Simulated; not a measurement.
# A two-dimensional sheet of SnO of the antiPbO type: a line through an energy map, part 2 of 2

How does the energy of a two-dimensional sheet of SnO of the antiPbO type (4 atoms in the cell) vary with thickness: height of O3 above O4, all heights scaled alike, at lattice constant a of the sheet (both vectors scaled alike) = 4.959 Å?

DFT PBE+D3(BJ), scalar-relativistic, plane waves, PAW.

### 8 The run at (4.959 Å, 0.743 Å)

The input, input.yaml:

```yaml
crystal:
  lattice:
    - [4.959, 0.0, 0.0]
    - [0.0, 4.959, 0.0]
    - [0.0, 0.0, 30.0]
  atoms:
    - { symbol: Sn, position: [0.0, 0.0, 0.5] }
    - { symbol: Sn, position: [0.5, 0.5, 0.5] }
    - { symbol: O, position: [0.0, 0.5, 0.5123833333] }
    - { symbol: O, position: [0.5, 0.0, 0.4876166667] }
  periodic: [true, true, false]
basis:
  ecutwfc: 420
kpoints:
  mp_grid: { grid: [8, 8, 1] }
hamiltonian:
  xc: pbe
  pseudopotentials: { kind: paw, paw: { folder: soft_1 } }
  dispersion: d3bj
scf:
  occupations: { method: gaussian, width: 0.01 }
output:
  forces: true
  stress: true
  eigenvalues: true
```

Started as:

```console
$ dft run input.yaml --threads 1 --pin off --max-ram 3072MiB --backend cpu --events-out ev --progress --plain --runs-dir out
```

Log, cut to the lines that bear on the results:

```text
Warning: RAYON_NUM_THREADS=1 ignored (pool sized by the plan → 1); use --threads N
[...]
Pseudopotentials: kind: paw
Pseudopotential: Sn, paw, valence charge 14, recommended cutoff 420 eV (normal), <dir>
Pseudopotential: O, paw, valence charge 6, recommended cutoff 420 eV (normal), <dir>
Functional definition: PBE
[...]
Crystal: 4 atoms, lattice volume = 737.750 Å³
Basis set: ecut = 420 eV, 14473 PW (Γ), exchange–correlation on 72×72×432 points (8 copies of the dense FFT grid, shifted against one another)
Bands: 24, of which v1, the nominal top of the filled ones, is band 20 counted from 1 (19 counted from 0)
Symmetry: 16 space group operations
Space group: P4/nmm (ITA 129), of the structure as read, at distance tolerance 9.0e-5 Å
k-points: 15 of 64
[...]
SCF iter   1: F=—  HF=-13186.504710 eV  |F-HF|=—  |Δ(HF+E_count)|=         —  Δρ=4.80e-2  dr2=2.31e1  ethr=3.10e-3  ⟨swp⟩=10.4  Hψ=2056  notcnv=0
[...]
SCF iter  10: F=-13180.852740 eV  HF=-13180.852740 eV  |F-HF|=1.54e-8  |Δ(HF+E_count)|=   1.86e-7  Δρ=1.74e-6  dr2=3.63e-8  ethr=2.50e-10  ⟨swp⟩=9.4  Hψ=2683  notcnv=0
[...]
SCF converged after 10 iterations
Free energy (F): -13180.852740 eV
[...]
E sigma→0 (E₀):  -13180.852740 eV
Fermi energy:    -3.348837 eV
[...]
--- Forces (eV/Å), atoms counted from 1 ---
  atom   1  Sn    -0.00000000     0.00000000    -0.00000000
  atom   2  Sn     0.00000000     0.00000000     0.00000000
  atom   3  O     -0.00000000     0.00000000    -0.28334314
  atom   4  O      0.00000000     0.00000000     0.28334314
[...]
--- 2D stress c σ (N/m, compression-positive) ---
       -3.080403       0.000000       0.000000
        0.000000      -3.080403       0.000000
        0.000000       0.000000       0.000000
  P = ½ c Tr σ = -3.0804 N/m
--- Band table (eV; the first three rows and the last of 15) ---
[... band rows left out ...]
[...]
  ° read free of the cell's end (the report's vacuum.weakly_bound_levels)
```

It took 20 s on 1 thread of Arm Neoverse V2, shared host; peak memory 0.76 GiB.

This gives gap on the mesh 0.42 eV (a mesh can miss band crossings, so it may be none).

### 9 The run at (4.959 Å, 0.759 Å)

Edit input.yaml of step 8 so:

```diff
@@ -8,4 +8,4 @@
     - { symbol: Sn, position: [0.5, 0.5, 0.5] }
-    - { symbol: O, position: [0.0, 0.5, 0.5123833333] }
-    - { symbol: O, position: [0.5, 0.0, 0.4876166667] }
+    - { symbol: O, position: [0.0, 0.5, 0.51265] }
+    - { symbol: O, position: [0.5, 0.0, 0.48735] }
   periodic: [true, true, false]
```

Started as:

```console
$ dft run input.yaml --threads 1 --pin off --max-ram 3072MiB --backend cpu --events-out ev --progress --plain --runs-dir out
```

Log, cut to the lines that bear on the results:

```text
[...]
SCF converged after 10 iterations
Free energy (F): -13180.848109 eV
[...]
E sigma→0 (E₀):  -13180.848109 eV
Fermi energy:    -3.359722 eV
[...]
--- Forces (eV/Å), atoms counted from 1 ---
  atom   1  Sn    -0.00000000     0.00000000    -0.00000000
  atom   2  Sn     0.00000000     0.00000000     0.00000000
  atom   3  O     -0.00000000     0.00000000    -0.29557171
  atom   4  O      0.00000000     0.00000000     0.29557171
[...]
--- 2D stress c σ (N/m, compression-positive) ---
       -3.094661       0.000000       0.000000
        0.000000      -3.094661       0.000000
        0.000000       0.000000       0.000000
  P = ½ c Tr σ = -3.0947 N/m
--- Band table (eV; the first three rows and the last of 15) ---
  k-point 0: bands = ["-25.6398", "-25.5519", "-25.5461", "-25.5461", "-25.5372", "-25.5199", "-25.5199", "-25.4932", "-25.3577", "-25.3504", "-21.0537", "-20.4359", "-9.9298", "-8.5590", "-8.5590", "-8.5191", "-6.9620", "-6.8132", "-6.8132", "-5.7200", "-2.7590", "-1.7078 (-1.7078°)", [...]
  ° read free of the cell's end (the report's vacuum.weakly_bound_levels)
```

Wall time 20 s (1 thread of Arm Neoverse V2, shared host); peak memory 0.76 GiB.

Read from this run: gap on the mesh 0.43 eV (a mesh can miss band crossings, so it may be none).

### 10 The run at (4.959 Å, 0.775 Å)

Edit input.yaml of step 9 so:

```diff
@@ -8,4 +8,4 @@
     - { symbol: Sn, position: [0.5, 0.5, 0.5] }
-    - { symbol: O, position: [0.0, 0.5, 0.51265] }
-    - { symbol: O, position: [0.5, 0.0, 0.48735] }
+    - { symbol: O, position: [0.0, 0.5, 0.5129166667] }
+    - { symbol: O, position: [0.5, 0.0, 0.4870833333] }
   periodic: [true, true, false]
@@ -25 +25,5 @@
   eigenvalues: true
+  write_density: true
+  write_potential: true
+  elf: true
+  volumetric_format: npy
```

Started as:

```console
$ dft run input.yaml --threads 1 --pin off --max-ram 3072MiB --backend cpu --events-out ev --progress --plain --runs-dir out
```

Log, cut to the lines that bear on the results:

```text
Warning: RAYON_NUM_THREADS=1 ignored (pool sized by the plan → 1); use --threads N
[...]
[... 4 set-up lines as earlier in the session ...]
[...]
Crystal: 4 atoms, lattice volume = 737.750 Å³
Basis set: ecut = 420 eV, 14473 PW (Γ), exchange–correlation on 72×72×432 points (8 copies of the dense FFT grid, shifted against one another)
Bands: 24, of which v1, the nominal top of the filled ones, is band 20 counted from 1 (19 counted from 0)
[... 2 set-up lines as earlier in the session ...]
k-points: 15 of 64
[...]
SCF iter   1: F=—  HF=-13186.495296 eV  |F-HF|=—  |Δ(HF+E_count)|=         —  Δρ=4.80e-2  dr2=2.32e1  ethr=3.10e-3  ⟨swp⟩=10.4  Hψ=2056  notcnv=0
[...]
SCF iter  11: F=-13180.843280 eV  HF=-13180.843280 eV  |F-HF|=7.09e-10  |Δ(HF+E_count)|=   9.76e-8  Δρ=6.55e-7  dr2=1.72e-9  ethr=2.50e-10  ⟨swp⟩=15.2  Hψ=4186  notcnv=0
[...]
WARN: The output density's exchange-correlation potential varies sharply where the density is thin. Do not read a vacuum level from v_tot or v_xc, or from such a field of the output density. On a cell that repeats whose density bears no net charge and no dipole along the vacuum's axis use [...]
SCF converged after 11 iterations
Free energy (F): -13180.843280 eV
[...]
E sigma→0 (E₀):  -13180.843280 eV
Fermi energy:    -3.370625 eV
[...]
--- Forces (eV/Å), atoms counted from 1 ---
  atom   1  Sn     0.00000000     0.00000000    -0.00000000
  atom   2  Sn    -0.00000000     0.00000000    -0.00000000
  atom   3  O      0.00000000     0.00000000    -0.30806226
  atom   4  O     -0.00000000     0.00000000     0.30806226
[...]
--- 2D stress c σ (N/m, compression-positive) ---
       -3.110802       0.000000       0.000000
        0.000000      -3.110802       0.000000
        0.000000       0.000000       0.000000
  P = ½ c Tr σ = -3.1108 N/m
--- Band table (eV; the first three rows and the last of 15) ---
[... band rows left out ...]
[...]
  ° read free of the cell's end (the report's vacuum.weakly_bound_levels)
```

Run time: 28 s. Hardware: 1 thread of Arm Neoverse V2, shared host; peak memory 0.75 GiB.

Read from this run: gap on the mesh 0.43 eV (a mesh can miss band crossings, so it may be none).

Density in a lattice plane of the grid's cell (edges 4.96 and 30.00 Å, at 0.000 of the third edge), which holds Sn and O.

Values in e/Å³, 12 rows by 6 columns:
```
 0.00  0.00  0.00  0.00  0.00  0.00
 0.00  0.00  0.00  0.00  0.00  0.00
 0.00  0.00  0.00  0.00  0.00  0.00
 0.00  0.00  0.00  0.00  0.00  0.00
 0.00  0.00  0.00  0.00  0.00  0.00
12.68  1.21  0.52  4.30  0.52  1.21
 0.00  0.00  0.00  0.00  0.00  0.00
 0.00  0.00  0.00  0.00  0.00  0.00
 0.00  0.00  0.00  0.00  0.00  0.00
 0.00  0.00  0.00  0.00  0.00  0.00
 0.00  0.00  0.00  0.00  0.00  0.00
 0.00  0.00  0.00  0.00  0.00  0.00
```
Columns run along the first of these edges and rows up along the second, over one cell in 6 and 12 even steps from the bottom left corner. Atoms in the plane (fractional): Sn at (0.00, 0.50), O at (0.50, 0.49).

ELF in the same plane.

Ten even steps from ' ' (0.00) to '@' (0.74):
```
            
            
            
            
            
            
            
            
##++  ..  ++
  --##@@##--
##----##----
            
            
            
            
            
            
            
            
            
```
Columns run along the first of these edges and rows up along the second, over one cell in 6 and 20 even steps from the bottom left corner. Atoms in the plane (fractional): Sn at (0.00, 0.50), O at (0.50, 0.49).

Both are smooth fields of the valence electrons: close to the nuclei they are not physical.

Maxima of ELF outside the ion cores: 0.83 in the shell around O, 0.6 Å from O; 0.55 beside Sn, off the lines to its neighbours, 1.6 Å from Sn.

### 11 A run with other settings

Edit input.yaml of step 10 so:

```diff
@@ -19,11 +19,9 @@
   dispersion: d3bj
+  hubbard: { sites: [{ species: Sn, l: p, u_eff: -5.0 }] }
 scf:
   occupations: { method: gaussian, width: 0.01 }
+  max_iter: 50
 output:
   forces: true
+  eigenvalues: true
   stress: true
-  eigenvalues: true
-  write_density: true
-  write_potential: true
-  elf: true
-  volumetric_format: npy
```

Started as:

```console
$ dft run input.yaml --threads 1 --pin off --max-ram 3072MiB --backend cpu --events-out ev --progress --plain --runs-dir out
```

Log, cut to the lines that bear on the results:

```text
Warning: RAYON_NUM_THREADS=1 ignored (pool sized by the plan → 1); use --threads N
Sn: projections on atomic orbitals take those of the free atom [Kr] 4d10 5s2 5p2, of charge +0.00 (hamiltonian.pseudopotentials.projection_atoms); the dataset's partial waves leave at most 5.1e-6 of an orbital's norm unspanned inside its sphere
O: projections on atomic orbitals take those of the free atom [He] 2s2 2p4, of charge +0.00 (hamiltonian.pseudopotentials.projection_atoms); the dataset's partial waves leave at most 1.9e-8 of an orbital's norm unspanned inside its sphere
[...]
[... 4 set-up lines as earlier in the session ...]
[...]
Crystal: 4 atoms, lattice volume = 737.750 Å³
[...]
SCF iter  12: F=-13186.161241 eV  HF=-13186.161241 eV  |F-HF|=7.54e-7  |Δ(HF+E_count)|=   1.21e-6  Δρ=3.28e-6  dr2=6.22e-8  ethr=2.50e-10  ⟨swp⟩=9.1  Hψ=1974  notcnv=0
[...]
SCF converged after 12 iterations
Free energy (F): -13186.161241 eV
[...]
E sigma→0 (E₀):  -13186.161065 eV
Entropy (-TS):   -0.000353 eV (-0.088 meV/atom)
Fermi energy:    -4.638431 eV
[...]
--- Forces (eV/Å), atoms counted from 1 ---
  atom   1  Sn     0.00000000     0.00000000    -0.00000000
  atom   2  Sn     0.00000000     0.00000000     0.00000000
  atom   3  O      0.00000000     0.00000000    -0.23843795
  atom   4  O     -0.00000000     0.00000000     0.23843795
[...]
--- 2D stress c σ (N/m, compression-positive) ---
       -3.927421       0.000000       0.000000
        0.000000      -3.927421       0.000000
        0.000000       0.000000       0.000000
  P = ½ c Tr σ = -3.9274 N/m
--- Band table (eV; the first three rows and the last of 15) ---
[... band rows left out ...]
[...]
  the weakly bound empty levels are not read free of the cell's end (hubbard_term)
Occupation matrices written to <dir>
```

Wall time 24 s (1 thread of Arm Neoverse V2, shared host); peak memory 0.88 GiB.

### 12 Can this result be trusted?

The run converged and reported no error. Convergence says nothing about whether the input makes sense.

In the input, hamiltonian.hubbard.sites is [{species: Sn, l: p, u_eff: -5.0}]. The U is negative: it rewards fractional occupations of the shell, where a positive U penalises them, and shifts its filled levels up and its empty ones down.

The way back: delete hamiltonian.hubbard.sites.

```
    run     ending                                                   energy change  gap (eV)  force (eV/Å)  cycles  time
step 10  converged                                                               0      0.43          0.31      11  28 s
altered  converged  -1.33 eV/atom (Hubbard term changed: no physical gain or loss)      0.00          0.24      12  24 s
```

Changing the Hubbard U moves the energy by -1.33 eV/atom, and the gap on the mesh closes (it was 0.43 eV) and the largest force goes from 0.31 to 0.24 eV/Å. The U term adds an energy of its own, so the shift says nothing about which run is better.

### 13 What came out

What follows sums up all 2 parts.

```
thickness: height of O3 above O4, all heights scaled alike (Å)  step  energy (meV/atom)  slope (meV/atom per Å)  band gap on the k-mesh (eV)
                                                         0.680     3                  0                    59.5                        0.411
                                                         0.696     4                1.0                    62.3                        0.414
                                                         0.712     5                2.0                    65.1                        0.417
                                                         0.727     6                3.0                    67.8                        0.420
                                                         0.743     8                4.1                    70.8                        0.424
                                                         0.759     9                  5                    73.9                        0.428
                                                         0.775    10                  6                    77.0                        0.431
```

Energies count from the lowest point of the line. Slopes come from the forces (and the stress, where the cell changes), not from differences of energies.

```
                                                                                                       run                                                   outcome
step 7, run with xc pbesol, occupations.method methfessel_paxton, occupations.width 0.025 (against step 6)  converged; the largest force goes from 0.27 to 0.35 eV/Å
                      step 11, run with hubbard.sites [{species: Sn, l: p, u_eff: -5.0}] (against step 10)              converged, 12 SCF cycles; not a sound result
```

**Reading.** Along this line the energy keeps falling to 0.680 Å, the edge of the range. The highest point computed, at 0.775 Å, lies 6 meV/atom above the lowest. This is one cut through a surface in two coordinates; the map's lowest point lies off it. 

Spin-orbit coupling is left out, though the cell holds Sn; it can move the gap.
